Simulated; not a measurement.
# Zn16Se15O: levels at named points, part 2 of 3

Aim: the gap, band edges and levels at named points of Zn16Se15O.

DFT PBEsol, scalar-relativistic, plane waves, PAW. Earlier steps stand in the parts before.

## Step 4: The relaxation

File input.yaml:

```yaml
crystal:
  lattice:
    - [-5.5619741232, 5.5619741232, -5.5619741232]
    - [5.5619741232, 5.5619741232, 5.5619741232]
    - [5.5619741232, -5.5619741232, -5.5619741232]
  atoms:
    - { symbol: Zn, position: [0.25, 0.0381160222, 0.75] }
    - { symbol: Zn, position: [0.0381160222, 0.25, 0.75] }
    - { symbol: Zn, position: [0.5057379426, 0.0027010209, 0.5027010209] }
    - { symbol: Zn, position: [0.7530369217, 0.4972989791, 0.75] }
    - { symbol: Zn, position: [0.25, 0.25, 0.5381160222] }
    - { symbol: Zn, position: [0.4972989791, 0.7530369217, 0.75] }
    - { symbol: Zn, position: [0.0027010209, 0.5057379426, 0.5027010209] }
    - { symbol: Zn, position: [0.7469630783, -0.0057379426, 0.2469630783] }
    - { symbol: Zn, position: [0.4972989791, 0.25, 0.2530369217] }
    - { symbol: Zn, position: [0.7469630783, 0.7469630783, 0.4942620574] }
    - { symbol: Zn, position: [0.0027010209, 0.0027010209, 0.0057379426] }
    - { symbol: Zn, position: [0.25, 0.4972989791, 0.2530369217] }
    - { symbol: Zn, position: [-0.0057379426, 0.7469630783, 0.2469630783] }
    - { symbol: Zn, position: [0.7530369217, 0.25, -0.0027010209] }
    - { symbol: Zn, position: [0.4618839778, 0.4618839778, -0.0381160222] }
    - { symbol: Zn, position: [0.25, 0.7530369217, -0.0027010209] }
    - { symbol: O, position: [0.25, 0.25, 0.75] }
    - { symbol: Se, position: [0.0049514407, 0.4933737628, 0.75] }
    - { symbol: Se, position: [0.4933737628, 0.25, 0.5049514407] }
    - { symbol: Se, position: [0.75, 0.75, 0.75] }
    - { symbol: Se, position: [0.25, 0.4933737628, 0.5049514407] }
    - { symbol: Se, position: [0.4933737628, 0.0049514407, 0.75] }
    - { symbol: Se, position: [0.0066262372, 0.7615776778, 0.5066262372] }
    - { symbol: Se, position: [0.75, 0.25, 0.25] }
    - { symbol: Se, position: [0.4950485593, 0.4950485593, 0.2384223222] }
    - { symbol: Se, position: [0.7615776778, 0.0066262372, 0.5066262372] }
    - { symbol: Se, position: [0.0049514407, 0.25, -0.0066262372] }
    - { symbol: Se, position: [0.25, 0.75, 0.25] }
    - { symbol: Se, position: [0.0066262372, 0.0066262372, 0.2615776778] }
    - { symbol: Se, position: [0.7384223222, 0.4950485593, -0.0049514407] }
    - { symbol: Se, position: [0.4950485593, 0.7384223222, -0.0049514407] }
    - { symbol: Se, position: [0.25, 0.0049514407, -0.0066262372] }
basis:
  ecutwfc: 420
kpoints:
  mp_grid: { grid: [4, 4, 4] }
hamiltonian:
  xc: pbesol
scf:
  occupations: { method: gaussian, width: 0.02 }
output:
  forces: true
  stress: true
  eigenvalues: true
  write_density: true
  write_potential: true
  elf: true
  volumetric_format: npy
relax:
  adjacent_minimum: "off"
  f_tol: 0.005
  max_steps: 80
  cell: { stress_tol: 0.05 }
```

Run with:

```
$ dft run input.yaml --threads 8 --pin off --max-ram 22528MiB --backend cpu --events-out ev --progress --plain --runs-dir out
```

The program printed:

```text
Warning: RAYON_NUM_THREADS=8 ignored (pool sized by the plan → 8); use --threads N
Engine: dft, x86_64-unknown-linux-gnu
Pseudopotentials: kind: paw
Pseudopotential: Zn, paw, valence charge 12, recommended cutoff 420 eV (normal), Zn.paw
Pseudopotential: O, paw, valence charge 6, recommended cutoff 420 eV (normal), O.paw
Pseudopotential: Se, paw, valence charge 16, recommended cutoff 420 eV (normal), Se.paw
Functional definition: PBEsol
  exchange = pbesol_x
  correlation = pbesol_c
Crystal: 32 atoms, lattice volume = 688.251 Å³
Basis set: ecut = 420 eV, 13451 PW (Γ), exchange–correlation on 144×144×144 points (8 copies of the dense FFT grid, shifted against one another)
Bands: 263, of which v1, the nominal top of the filled ones, is band 219 counted from 1 (218 counted from 0)
Symmetry: 24 space group operations
Space group: I-43m (ITA 217), of the structure as read, at distance tolerance 8.8e-5 Å
k-points: 8 of 64 (time reversal used)
Non-local potential: Zn, projectors of the file, l = 0: 2, l = 1: 2, l = 2: 3, l = 3: 1
Non-local potential: O, projectors of the file, l = 0: 2, l = 1: 2, l = 2: 1
Non-local potential: Se, projectors of the file, l = 0: 2, l = 1: 2, l = 2: 3, l = 3: 1
PAW form: soft (Blöchl's): semilocal exchange-correlation on the pseudo side does not see the compensation charge
PAW frozen core: Zn, regenerated for the run's functional, and the local potential with it (the file was generated under x = pbe(κ = 0.804, μ = 0.2195149727645171), c = pbe(β = 0.06672455060314922))
PAW frozen core: O, regenerated for the run's functional, and the local potential with it (the file was generated under x = pbe(κ = 0.804, μ = 0.2195149727645171), c = pbe(β = 0.06672455060314922))
PAW frozen core: Se, regenerated for the run's functional, and the local potential with it (the file was generated under x = pbe(κ = 0.804, μ = 0.2195149727645171), c = pbe(β = 0.06672455060314922))
PAW one-centre angular grid: Zn, 590 points (default); XC on 64 Gauss nodes
PAW one-centre angular grid: O, 110 points (default); XC on 64 Gauss nodes
PAW one-centre angular grid: Se, 590 points (default); XC on 64 Gauss nodes
Initial density: superposition of atomic densities (neutral atoms: chi_scale 0, normalization atom), corrected by the library's trained network
Initial wavefunctions: pseudopotential atomic-orbital guess
Functional: x = pbesol(κ = 0.804, μ = 0.12345679012345678), c = pbesol(β = 0.046)
SCF iter   1: F=—  HF=-134438.190828 eV  |F-HF|=—  |Δ(HF+E_count)|=         —  Δρ=5.09e-3  dr2=1.67e-1  ethr=1.77e-3  ⟨swp⟩=5.9  Hψ=8185  notcnv=0  defer=46
preconditioner: auto → Resta (q_TF=auto, 2.530 Å⁻¹)  ε∞=5.8  [insulator: Δε(μ)=0.852 eV  Ē_g=10.991 eV  σ=0.020 eV  W_gap=1.00  n_scr=200 (ndim 8)  ℏωp=24.0 eV  f_vac=0.100  D(μ)=0.00/eV (n_scr^D=0)  ε∞_Penn≈5.8]
SCF iter   2: F=—  HF=-134438.146183 eV  |F-HF|=—  |Δ(HF+E_count)|=   4.46e-2  Δρ=1.73e-3  dr2=2.90e-2  ethr=3.81e-5  ⟨swp⟩=2.0  Hψ=3621  notcnv=0  defer=307
SCF iter   3: F=—  HF=-134438.141023 eV  |F-HF|=—  |Δ(HF+E_count)|=   5.16e-3  Δρ=1.07e-3  dr2=9.51e-3  ethr=6.62e-6  ⟨swp⟩=2.0  Hψ=2994  notcnv=0  defer=307
SCF iter   4: F=—  HF=-134438.139923 eV  |F-HF|=—  |Δ(HF+E_count)|=   1.10e-3  Δρ=3.31e-4  dr2=9.57e-4  ethr=2.17e-6  ⟨swp⟩=2.0  Hψ=2945  notcnv=0  defer=307
SCF iter   5: F=—  HF=-134438.140261 eV  |F-HF|=—  |Δ(HF+E_count)|=   3.38e-4  Δρ=1.60e-4  dr2=2.30e-4  ethr=2.18e-7  ⟨swp⟩=2.0  Hψ=2928  notcnv=0  defer=307
SCF iter   6: F=—  HF=-134438.140413 eV  |F-HF|=—  |Δ(HF+E_count)|=   1.52e-4  Δρ=1.39e-4  dr2=9.00e-5  ethr=5.25e-8  ⟨swp⟩=2.0  Hψ=2949  notcnv=0  defer=307
SCF iter   7: F=—  HF=-134438.140686 eV  |F-HF|=—  |Δ(HF+E_count)|=   2.73e-4  Δρ=2.49e-5  dr2=2.91e-6  ethr=2.05e-8  ⟨swp⟩=2.0  Hψ=2942  notcnv=0  defer=307
SCF iter   8: F=—  HF=-134438.140691 eV  |F-HF|=—  |Δ(HF+E_count)|=   4.83e-6  Δρ=7.75e-6  dr2=3.58e-7  ethr=6.64e-10  ⟨swp⟩=2.0  Hψ=3549  notcnv=0  defer=307
SCF iter   9: F=—  HF=-134438.140692 eV  |F-HF|=—  |Δ(HF+E_count)|=   3.74e-7  Δρ=7.29e-6  dr2=2.24e-7  ethr=2.28e-11  ⟨swp⟩=15.6  Hψ=21894  notcnv=0
SCF iter  10: F=-134438.140691 eV  HF=-134438.140691 eV  |F-HF|=1.97e-8  |Δ(HF+E_count)|=   1.23e-7  Δρ=2.47e-6  dr2=3.45e-8  ethr=2.28e-11  ⟨swp⟩=6.5  Hψ=13800  notcnv=0
SCF 1 converged in 10 iterations: F = -134438.140691 eV  dr2 = 3.45e-8
relax step   1: F+E_penalty+E_count = -134438.14069139 eV  Δ(F+E_penalty+E_count) = +0.000e0 eV  max|allowed force component| = 6.822e-3 eV/Å  Δτ_max = 0.0000 Å  P = -0.023 GPa  Ω = 688.251 Å³  (10 SCF iters, dr2 threshold 1.00e-7 eV, accepted)
[... 13 lines left out ...]
relax step   2: F+E_penalty+E_count = -134438.14087704 eV  Δ(F+E_penalty+E_count) = -1.856e-4 eV  max|allowed force component| = 1.825e-3 eV/Å  Δτ_max = 0.0017 Å  P = -0.003 GPa  Ω = 688.041 Å³  energy of the carried Pulay correction = +1.009e-4 eV  (7 SCF iters, dr2 threshold 2.91e-9 eV, accepted)
[... 7 lines left out ...]
relax step   3: F+E_penalty+E_count = -134438.14069554 eV  Δ(F+E_penalty+E_count) = +1.815e-4 eV  max|allowed force component| = 1.827e-3 eV/Å  Δτ_max = 0.0000 Å  P = -0.003 GPa  Ω = 688.041 Å³  stress off target by 3.38e-3 GPa  SCF on the basis re-selected at this cell (its energy is not comparable with the rows above)  (4 SCF iters)
basis re-selected at this cell: Δ(F+E_penalty+E_count) = +1.815e-4 eV, ΔP = +0.000 GPa vs the last step (what re-selecting the basis moved, of the pressure what is left beyond the Pulay correction that the steps carried, after the strain that the cell walked since its last selection, with what the two solves' SCF thresholds leave and, on support functions, any second-order correction that the steps lacked; it is no measure of the basis error at this ecutwfc). This SCF's stress stands 3.38e-3 GPa from its target on what of the cell is left free (relax.cell.stress_tol is 5.00e-2 GPa) and its largest allowed force component is 1.83e-3 eV/Å (relax.f_tol is 5.00e-3 eV/Å): within both
SCF converged after 4 iterations
Free energy (F): -134438.140696 eV
Harris-Foulkes:  -134438.140696 eV  (|F-HF|=1.46e-10)
Internal energy: -134438.140696 eV  (E = F + TS)
E sigma→0 (E₀):  -134438.140696 eV
Fermi energy:    7.498492 eV
--- Per-component energies (eV) ---
  E_band       = -5631.680921
  E_kinetic    = 4061.060510
  E_local      = -67105.621956  (includes V_loc(G=0)·N_el)
  E_nonlocal   = 1006.997517
  E_hartree    = 30961.834757
  E_xc         = -3795.228069
  E_vxc        = -2407.460875  (∫ρ·V_xc dr)
  E_paw        = -56827.290456  (= ΣΔE_a)
  E_vpaw       = -3110.313421  (= ΣTr[D̂ρ^β])
  E_aug_tail   = -0.011893  (compensation charges beyond the density's cutoff)
  E_ewald      = -42767.800830
  E_core_change = 27.919723  (= ΣΔE_core)
  E_smearing   = -0.000000  (= −TS)
  E_closure    = 0.000000  (closes the sum)
  Σ components = -134438.140696   (vs F -134438.140696, Δ=0.00e0)
--- Forces (eV/Å), atoms counted from 1 ---
  atom   1  Zn    -0.00010139    -0.00010139    -0.00010139
  atom   2  Zn     0.00010139    -0.00010139     0.00010139
  atom   3  Zn     0.00159252    -0.00035023     0.00035023
  atom   4  Zn     0.00035023    -0.00159252     0.00035023
  atom   5  Zn    -0.00010139     0.00010139     0.00010139
  atom   6  Zn    -0.00035023    -0.00159252    -0.00035023
  atom   7  Zn    -0.00035023    -0.00035023    -0.00159252
  atom   8  Zn     0.00035023     0.00035023    -0.00159252
  atom   9  Zn    -0.00035023     0.00035023     0.00159252
  atom  10  Zn     0.00035023     0.00159252    -0.00035023
  atom  11  Zn    -0.00035023     0.00159252     0.00035023
  atom  12  Zn    -0.00159252     0.00035023     0.00035023
  atom  13  Zn     0.00159252     0.00035023    -0.00035023
  atom  14  Zn     0.00035023    -0.00035023     0.00159252
  atom  15  Zn     0.00010139     0.00010139    -0.00010139
  atom  16  Zn    -0.00159252    -0.00035023    -0.00035023
  atom  17  O     -0.00000000    -0.00000000     0.00000000
  atom  18  Se    -0.00089721     0.00182660    -0.00089721
  atom  19  Se     0.00089721    -0.00089721    -0.00182660
  atom  20  Se    -0.00000000     0.00000000     0.00000000
  atom  21  Se     0.00182660    -0.00089721    -0.00089721
  atom  22  Se     0.00089721     0.00182660     0.00089721
  atom  23  Se     0.00089721     0.00089721     0.00182660
  atom  24  Se    -0.00000000     0.00000000     0.00000000
  atom  25  Se    -0.00089721    -0.00182660     0.00089721
  atom  26  Se    -0.00182660     0.00089721    -0.00089721
  atom  27  Se    -0.00089721     0.00089721    -0.00182660
  atom  28  Se    -0.00000000     0.00000000    -0.00000000
  atom  29  Se     0.00089721    -0.00182660    -0.00089721
  atom  30  Se    -0.00182660    -0.00089721     0.00089721
  atom  31  Se    -0.00089721    -0.00089721     0.00182660
  atom  32  Se     0.00182660     0.00089721     0.00089721
  max |Σ_I F_I| component: 1.27e-16 eV/Å
--- Stress (GPa, compression-positive) ---
       -0.003377       0.000000      -0.000000
        0.000000      -0.003377       0.000000
        0.000000       0.000000      -0.003377
  P = ⅓ Tr σ = -0.0034 GPa (-0.034 kbar)
--- Band table (eV; the first three rows and the last of 8) ---
  k-point 0: bands = ["-39.8867", "-39.8867", "-39.8867", "-39.8867", "-39.8867", "-39.8867", "-39.8867", "-39.8867", "-39.8867", "-39.8866", "-39.8866", "-39.8866", "-39.8784", "-39.8784", "-39.8784", "-39.8784", "-39.8784", "-39.8784", "-39.8784", "-39.8782", "-39.8782", "-39.8782", "-39.8782", "-39.8782", "-39.8782", "-39.8782", "-39.8781", "-39.8781", "-39.8781", "-39.8781", "-39.8781", "-39.8781", "-39.8781", "-39.8781", "-39.8781", "-39.8779", "-39.8665", "-39.8665", "-39.8665", "-39.8653", "-39.8653", "-39.8653", "-39.8653", "-39.8653", "-39.8652", "-39.8652", "-39.8652", "-39.8650", "-39.8650", "-39.8650", "-39.8650", "-39.8617", "-39.8617", "-39.8617", "-39.8603", "-39.8601", "-39.8601", "-39.8601", "-39.8601", "-39.8601", "-39.8601", "-39.8601", "-39.8601", "-39.8601", "-39.8600", "-39.8600", "-39.8562", "-39.8562", "-39.8562", "-39.8561", "-39.8561", "-39.8561", "-39.8483", "-39.8483", "-39.8483", "-11.1728", "-6.3468", "-5.5929", "-5.5929", "-5.5929", "-5.5505", "-5.5505", "-5.5505", "-5.5148", "-5.5148", "-5.5148", "-5.5027", "-5.5027", "-5.2693", "-5.2215", "-5.2215", "0.1698", "0.1698", "0.1698", "0.4181", "0.4181", "0.4181", "0.4995", "0.4995", "0.4995", "0.5114", "0.5114", "0.5298", "0.5298", "0.5298", "0.5359", "0.5359", "0.5359", "0.5377", "0.5422", "0.5679", "0.5679", "0.5679", "0.5734", "0.5734", "0.5734", "0.5796", "0.5796", "0.5933", "0.5933", "0.5933", "0.6446", "0.6446", "0.6446", "0.6730", "0.6730", "0.6834", "0.6900", "0.6900", "0.6900", "0.7060", "0.7060", "0.7060", "0.7132", "0.7132", "0.7132", "0.7297", "0.7297", "0.7297", "0.8110", "0.8110", "0.8110", "0.8156", "0.8156", "0.8156", "0.8218", "0.8218", "0.8369", "0.8389", "0.8389", "0.8399", "0.8399", "0.8399", "0.8779", "0.8779", "0.8779", "0.8818", "0.8818", "0.8853", "0.8853", "0.8853", "0.8894", "0.8894", "0.8894", "0.9077", "0.9077", "0.9077", "0.9226", "1.0146", "1.0146", "1.0239", "2.1979", "2.1979", "2.1979", "2.3633", "2.6812", "2.6812", "2.6812", "2.8268", "2.8268", "2.8268", "2.8426", "2.8426", "2.8712", "2.8712", "2.8712", "3.9545", "3.9545", "3.9545", "4.3817", "4.4114", "4.4114", "4.4114", "4.4206", "4.4206", "4.4206", "4.5583", "4.5583", "4.6867", "4.6867", "4.6867", "4.8343", "4.8343", "4.8343", "5.6901", "5.6901", "5.6901", "6.0910", "6.0910", "6.1942", "6.1942", "6.1942", "6.2849", "6.2907", "6.2907", "6.2907", "7.0570", "7.0570", "7.0570", "7.9395", "9.7795", "9.7795", "9.8842", "10.5275", "10.5292", "10.5292", "10.5292", "11.0938", "11.0938", "11.0938", "11.2944", "11.2944", "11.4133", "11.4133", "11.4133", "11.4192", "11.4192", "11.4192", "12.3422", "12.3422", "12.3422", "12.9843", "12.9843", "12.9843", "13.0482", "13.2941", "13.2941", "13.2941", "13.5553", "13.5553", "13.6370", "13.6370", "13.6370", "13.9386", "13.9386", "13.9788", "13.9788", "13.9788", "14.0170", "14.0170", "14.0170", "14.0630", "14.1135"]
[... 3 lines left out ...]
--- Relaxed structure (2 steps of the walk, 2 accepted, 1 SCFs on fresh bases) ---
  F+E_penalty+E_count = -134438.14069554 eV   max|allowed force component| = 1.827e-3 eV/Å   (the final SCF, on the basis selected at the relaxed cell)
  cell:  # Å, volume = 688.0405 Å³
    - [-5.561406932347014, 5.561406932347014, -5.561406932347014]
    - [5.561406932347014, 5.561406932347014, 5.561406932347014]
    - [5.561406932347014, -5.561406932347014, -5.561406932347014]
  atoms:
    - { symbol: Zn, position: [0.24999999999999994, 0.03810134156910888, 0.75] }
    - { symbol: Zn, position: [0.03810134156910888, 0.24999999999999994, 0.75] }
    - { symbol: Zn, position: [0.5056596163671122, 0.0027682054197457865, 0.5027682054197458] }
    - { symbol: Zn, position: [0.7528914109473664, 0.4972317945802541, 0.75] }
    - { symbol: Zn, position: [0.25, 0.25, 0.5381013415691088] }
    - { symbol: Zn, position: [0.4972317945802541, 0.7528914109473664, 0.75] }
    - { symbol: Zn, position: [0.0027682054197457865, 0.5056596163671122, 0.5027682054197458] }
    - { symbol: Zn, position: [0.7471085890526336, -0.00565961636711218, 0.2471085890526335] }
    - { symbol: Zn, position: [0.49723179458025424, 0.25, 0.2528914109473664] }
    - { symbol: Zn, position: [0.7471085890526336, 0.7471085890526336, 0.49434038363288774] }
    - { symbol: Zn, position: [0.002768205419745779, 0.002768205419745779, 0.0056596163671122305] }
    - { symbol: Zn, position: [0.25, 0.49723179458025424, 0.2528914109473664] }
    - { symbol: Zn, position: [-0.00565961636711218, 0.7471085890526336, 0.2471085890526335] }
    - { symbol: Zn, position: [0.7528914109473663, 0.24999999999999994, -0.0027682054197457617] }
    - { symbol: Zn, position: [0.4618986584308911, 0.4618986584308911, -0.03810134156910882] }
    - { symbol: Zn, position: [0.24999999999999994, 0.7528914109473663, -0.0027682054197457617] }
    - { symbol: O, position: [0.24999999999999994, 0.24999999999999994, 0.7499999999999999] }
    - { symbol: Se, position: [0.004770630324988284, 0.4932557688201846, 0.7499999999999999] }
    - { symbol: Se, position: [0.4932557688201846, 0.25, 0.5047706303249883] }
    - { symbol: Se, position: [0.7499999999999999, 0.7499999999999999, 0.7499999999999999] }
    - { symbol: Se, position: [0.25, 0.4932557688201846, 0.5047706303249883] }
    - { symbol: Se, position: [0.4932557688201846, 0.004770630324988284, 0.7499999999999999] }
    - { symbol: Se, position: [0.006744231179815305, 0.7615148615048035, 0.5067442311798153] }
    - { symbol: Se, position: [0.7499999999999999, 0.24999999999999992, 0.24999999999999992] }
    - { symbol: Se, position: [0.49522936967501163, 0.49522936967501163, 0.23848513849519634] }
    - { symbol: Se, position: [0.7615148615048035, 0.006744231179815305, 0.5067442311798153] }
    - { symbol: Se, position: [0.004770630324988312, 0.24999999999999994, -0.006744231179815305] }
    - { symbol: Se, position: [0.24999999999999992, 0.7499999999999999, 0.24999999999999992] }
    - { symbol: Se, position: [0.006744231179815263, 0.006744231179815263, 0.2615148615048036] }
    - { symbol: Se, position: [0.7384851384951963, 0.49522936967501163, -0.004770630324988326] }
    - { symbol: Se, position: [0.49522936967501163, 0.7384851384951963, -0.004770630324988326] }
    - { symbol: Se, position: [0.24999999999999994, 0.004770630324988312, -0.006744231179815305] }
```

Wall time 75 s (8 threads of Intel Xeon 6975P-C (Granite Rapids), shared host); peak memory 5.3 GiB.

Step by step:

```csv
step,energy from step 1 (eV/cell),largest force component (eV/Å),pressure (GPa),volume (Å³)
1,0.0000,0.0068,-0.02,688.25
2,-0.0002,0.0018,0.00,688.04
3,0.0000,0.0018,0.00,688.04
```

Step 1 is the start. Step 3 repeats the geometry before it on a plane-wave basis chosen anew for that cell, so its energy need not be comparable with the rows above.

|  | before | after | change |
| --- | --- | --- | --- |
| a (Å) | 9.634 | 9.633 | 0.0 % |
| b (Å) | 9.634 | 9.633 | 0.0 % |
| c (Å) | 9.634 | 9.633 | 0.0 % |
| volume (Å³/atom) | 21.51 | 21.50 | 0.0 % |
| shortest distance (Å) | 2.041 | 2.041 | 0.0 % |
| space group (0.01 Å) | I-43m | I-43m | same |

Forces and stress were held to the start's 24 operations: a distortion of lower symmetry was not tested.

Density in a lattice plane of the grid's cell (edges 9.63 and 9.63 Å, at 0.250 of the third edge), which holds Zn and O and Se.

Values in e/Å³, 12 rows by 12 columns:
```
 1.58  0.35  0.06  0.04  0.06  0.04  0.04  0.08  0.42  0.78  0.21  0.68
 0.43  0.83  0.18  0.73  0.45  0.06  0.04  0.06  0.08  0.04  0.05  0.15
10.24  6.65  0.91  7.13  0.74  0.04  0.02  0.03  0.02  0.01  0.02  0.15
 0.89  0.26  0.46  0.92  0.19  0.06  0.10  0.12  0.05  0.02  0.05  0.19
 0.06  0.04  0.27  7.57  0.82  0.36  1.55  0.66  0.10  0.03  0.05  0.07
 0.02  0.05  0.86 12.25  0.45  1.80 33.67  0.77  0.06  0.02  0.03  0.02
 0.03  0.07  0.19  0.18  0.16  0.70  0.96  0.21  0.05  0.08  0.11  0.05
 0.03  0.04  0.05  0.03  0.05  0.22  0.90  0.42  0.27  1.06  0.68  0.11
 0.03  0.03  0.03  0.03  0.05  0.92 34.91  0.71  1.21 37.49  1.07  0.08
 0.06  0.10  0.05  0.03  0.08  0.42  0.63  0.20  0.68  1.21  0.26  0.05
 0.71  0.65  0.12  0.04  0.06  0.08  0.06  0.05  0.19  0.65  0.41  0.21
39.31  1.35  0.09  0.03  0.03  0.03  0.03  0.04  0.61 38.96  0.93  0.89
```
Columns run along the first of these edges and rows up along the second, over one cell in 12 and 12 even steps from the bottom left corner. Atoms in the plane (fractional): Zn at (0.04, 0.75), Zn at (0.25, 0.54), Zn at (0.50, 0.25), Zn at (0.75, 1.00), O at (0.25, 0.75), Se at (0.49, 0.50), Se at (0.75, 0.25), Se at (0.00, 0.99).

ELF in the same plane.

Values, 12 rows by 12 columns:
```
0.80 0.70 0.11 0.04 0.07 0.04 0.03 0.12 0.18 0.17 0.32 0.79
0.22 0.16 0.15 0.71 0.61 0.07 0.03 0.07 0.12 0.09 0.14 0.42
0.01 0.02 0.66 0.34 0.70 0.04 0.01 0.02 0.02 0.01 0.03 0.17
0.15 0.14 0.61 0.65 0.16 0.11 0.31 0.37 0.14 0.02 0.06 0.17
0.11 0.05 0.14 0.02 0.15 0.68 0.72 0.77 0.32 0.02 0.05 0.11
0.01 0.10 0.16 0.01 0.24 0.78 0.15 0.72 0.18 0.01 0.02 0.02
0.02 0.11 0.17 0.17 0.41 0.79 0.81 0.47 0.07 0.26 0.36 0.13
0.02 0.05 0.06 0.03 0.14 0.32 0.15 0.18 0.60 0.74 0.77 0.35
0.01 0.02 0.02 0.01 0.09 0.16 0.00 0.18 0.81 0.12 0.75 0.25
0.18 0.33 0.14 0.02 0.12 0.18 0.19 0.36 0.78 0.81 0.61 0.06
0.73 0.77 0.37 0.02 0.07 0.12 0.07 0.13 0.35 0.19 0.18 0.48
0.11 0.73 0.32 0.01 0.03 0.03 0.01 0.08 0.19 0.00 0.16 0.82
```
Columns run along the first of these edges and rows up along the second, over one cell in 12 and 12 even steps from the bottom left corner. Atoms in the plane (fractional): Zn at (0.04, 0.75), Zn at (0.25, 0.54), Zn at (0.50, 0.25), Zn at (0.75, 1.00), O at (0.25, 0.75), Se at (0.49, 0.50), Se at (0.75, 0.25), Se at (0.00, 0.99).

Both are smooth fields of the valence electrons: close to the nuclei they are not physical.

Outside the cores ELF peaks at 0.84 in the shell around O, 0.6 Å from O; 0.83 in the shell around Se, 0.8 Å from Se; 0.83 on the Se–Zn line, 0.9 Å from Se.

[end of part 2 of 3]
